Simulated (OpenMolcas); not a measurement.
# CoO: electronic states by CASSCF, CASPT2 and spin–orbit RASSI, part 2 of 2

Computed with OpenMolcas 26.06; SA-CASSCF(13,9), XMS-CASPT2, RASSI; ANO-RCC-VTZP.

### 4 Results

The summary covers parts 1 to 2.

```
                       quantity                 value
         lowest spin-free state                 (1)4Δ
           next spin-free state       (1)6Δ, 0.608 eV
                   lowest level  Ω = 7/2, 100 % (1)4Δ
                     next level     Ω = 5/2, 338 cm⁻¹
lowering by spin–orbit coupling              526 cm⁻¹
```

**Reading.** At 1.607 Å the lowest computed level has Ω = 7/2 and is 100 % (1)4Δ. The levels that stem mainly from (1)4Δ spread over 1041 cm⁻¹. It is doubtful as the ground state: CASSCF puts (1)6Δ 0.20 eV below it. The levels from (1)6Δ spread over 1103 cm⁻¹, with Ω = 9/2 lowest. Only the spin multiplicities and numbers of roots in the input were computed, so the list of states is not complete and the lowest one found need not be the ground state; labels number the states computed. For d and f metals this valence active space lacks a second d shell: the order of states is not reliable within half an eV or more, and the lowest computed state need not be the true ground state.

Run times: 10 timed runs behind this (inputs of 2 atoms) took 40 s to 6.6 min of wall time each (median 41 s), on one thread of AMD EPYC 9R45 (Zen 5). The hosts were shared, so the times are rough.
